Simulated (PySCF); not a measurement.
# doublet CH2BrCl+: levels of theory compared

Aim: a comparison of 6 runs (U-revPBE/def2-SVPD, UB2PLYP/def2-SVPD, UB3LYP/def2-SVPD, UM06-2X/def2-SVPD, UM06-L/def2-SVPD, USCS-MP2/def2-SVPD) of doublet CH2BrCl+. Input form: a Python script.

The calculation is run with PySCF 2.14.0.

1 further run of the same task is left out (set aside as unsound or not needed).

**1. Starting point**

CH2BrCl+ has 5 atoms, charge +1, and is taken as a doublet. SMILES of the parent species: `ClCBr`. The coordinates come from a PBE0-D4/def2-TZVP relaxation. That shape belongs to the parent species and isn't relaxed for this state.

Bond lengths: Cl1–C2 1.755 Å, C2–Br3 1.930 Å, C2–H4 1.085 Å, C2–H5 1.085 Å. Angles: Cl1–C2–Br3 113.3°, Cl1–C2–H4 108.8°, Cl1–C2–H5 108.8°, Br3–C2–H4 107.1°, Br3–C2–H5 107.1°, H4–C2–H5 111.8°.

**2. The energy at U-revPBE/def2-SVPD (run 1)**

run.py reads:

```python
from pyscf import gto, dft

molecule = gto.Mole()
molecule.atom = '''
Cl    -3.052210     0.299692     0.980617
C      0.000907     0.093126    -0.299635
Br     2.480171    -1.137804     2.074900
H      0.601160     1.964540    -0.882162
H     -0.030047    -1.219554    -1.873720
'''
molecule.charge = 1
molecule.verbose = 3
molecule.max_memory = 1860
molecule.spin = 1
molecule.unit = 'bohr'
molecule.basis = 'def2-svpd'
molecule.build()

calc0 = dft.UKS(molecule)
calc0.xc = 'revpbe'
calc0.conv_tol = 1e-10
calc0.grids.level = 5
calc0.kernel()
if not calc0.converged:
    calc0 = calc0.newton().run(calc0.mo_coeff, calc0.mo_occ)

etot = calc0.e_tot
print('Final energy', etot)
```

On the command line:

```bash
$ OMP_NUM_THREADS=1 python run.py
```

Output:

```text
converged SCF energy = -3072.4895669327  <S^2> = 0.75106612  2S+1 = 2.0010658
Final energy -3072.4895669326966
```

It took 39 s on 1 thread of Arm Neoverse V1, shared host; peak memory 0.55 GiB.

**3. A single-point energy at UB2PLYP/def2-SVPD (run 2)**

job.py reads:

```python
from pyscf import gto, dft, mp

mol = gto.M(
    atom='''
Cl    -3.052210     0.299692     0.980617
C      0.000907     0.093126    -0.299635
Br     2.480171    -1.137804     2.074900
H      0.601160     1.964540    -0.882162
H     -0.030047    -1.219554    -1.873720
''',
    max_memory=1860,
    basis='def2-svpd',
    spin=1,
    charge=1,
    unit='bohr',
    verbose=4,
)

myscf = dft.UKS(mol, xc='0.53*HF + 0.47*B88, 0.73*LYP')
myscf.conv_tol = 1e-10
myscf.grids.level = 5
myscf.kernel()
if not myscf.converged:
    myscf = myscf.newton().run(myscf.mo_coeff, myscf.mo_occ)

pt = mp.MP2(myscf, frozen=15).run()
energy = myscf.e_tot + 0.27 * pt.e_corr
print('PT2 part  %.8f' % (0.27 * pt.e_corr))
print(f'total energy: {energy:.8f} hartree')
```

On the command line:

```bash
$ OMP_NUM_THREADS=1 python job.py
```

Output:

```text
PySCF version 2.14.0

[... 56 lines left out ...]
WARN: HOMO -0.325084492170028 >= LUMO -0.32508449217003
[... 66 lines left out ...]
converged SCF energy = -3072.03090702562  <S^2> = 0.75475463  2S+1 = 2.004749
[... 1 line left out ...]
******** <class 'pyscf.mp.ump2.UMP2'> ********
nocc = (np.int64(15), np.int64(14)), nmo = (89, 89)
frozen orbitals 15
E(UMP2) = -3072.64928010803  E_corr = -0.618373082406034
E(SCS-UMP2) = -3072.62152995706  E_corr = -0.590622931437558
E_corr(same-spin) = -0.174720885518865
E_corr(oppo-spin) = -0.443652196887169
PT2 part  -0.16696073
total energy: -3072.19786776 hartree
```

It took 47 s on 1 thread of Arm Neoverse V1, shared host; peak memory 0.55 GiB.

Runs 3 to 5 aren't shown in full; the table further down has their settings and results.

**4. A single-point energy at USCS-MP2/def2-SVPD (run 6)**

run.py reads:

```python
from pyscf import gto, mp

mol = gto.Mole()
mol.atom = [
    ('Cl', (-1.615160, 0.158590, 0.518920)),
    ('C', (0.000480, 0.049280, -0.158560)),
    ('Br', (1.312450, -0.602100, 1.097990)),
    ('H', (0.318120, 1.039590, -0.466820)),
    ('H', (-0.015900, -0.645360, -0.991530)),
]
mol.charge = 1
mol.basis = 'def2-svpd'
mol.spin = 1
mol.verbose = 3
mol.max_memory = 1860
mol.build()

calc0 = mol.UHF()
calc0.conv_tol = 1e-10
calc0.kernel()
if not calc0.converged:
    calc0 = calc0.newton().run(calc0.mo_coeff, calc0.mo_occ)

pt = mp.MP2(calc0, frozen=15).run()
energy = calc0.e_tot + 1.2 * pt.e_corr_os + pt.e_corr_ss / 3
print(f'total energy: {energy:.8f} hartree')
```

On the command line:

```bash
$ OMP_NUM_THREADS=1 python run.py
```

Output:

```text
converged SCF energy = -3070.08656395138  <S^2> = 0.75966322  2S+1 = 2.00964
E(UMP2) = -3070.58869056079  E_corr = -0.502126609404358
E(SCS-UMP2) = -3070.56718058803  E_corr = -0.48061663664598
total energy: -3070.56718059 hartree
```

Wall time 6.3 s (1 thread of Arm Neoverse V1, shared host); peak memory 0.3 GiB.

**5. All runs side by side**

| run | level | frozen core orbitals | integration grid | energy (Eh) | HOMO energy (eV) | LUMO energy (eV) | ⟨S²⟩ | wall time |
| --- | --- | --- | --- | --- | --- | --- | --- | --- |
| 1 | U-revPBE/def2-SVPD | – | 5 | -3072.489567 | -13.70 | -13.56 | 0.751 | 39 s |
| 2 | UB2PLYP/def2-SVPD | 15 | 5 | -3072.197868 | -15.63 | -11.85 | 0.755 | 47 s |
| 3 | UB3LYP/def2-SVPD | – | 5 | -3072.831849 | -14.76 | -13.25 | 0.752 | 36 s |
| 4 | UM06-2X/def2-SVPD | – | 5 | -3072.783986 | -15.81 | -12.03 | 0.754 | 96 s |
| 5 | UM06-L/def2-SVPD | – | 5 | -3072.698267 | -14.00 | -13.67 | 0.752 | 83 s |
| 6 | USCS-MP2/def2-SVPD | 15 | – | -3070.567181 | -17.75 | -8.81 | 0.760 | 6.3 s |

**6. What came out**

```
                                                         quantity           value
                                              run 6: total energy  -3070.56718 Eh
run 6: HOMO energy (Hartree–Fock orbitals) (highest over α and β)       -17.75 eV
 run 6: LUMO energy (Hartree–Fock orbitals) (lowest over α and β)        -8.81 eV
              run 6: correlation energy (15 core orbitals frozen)      -480.6 mEh
                         run 6: ⟨S²⟩ of the reference determinant           0.760
```

What this shows: Totals of different functionals can't be ranked against each other. All runs together took 5.1 min, the longest 96 s.
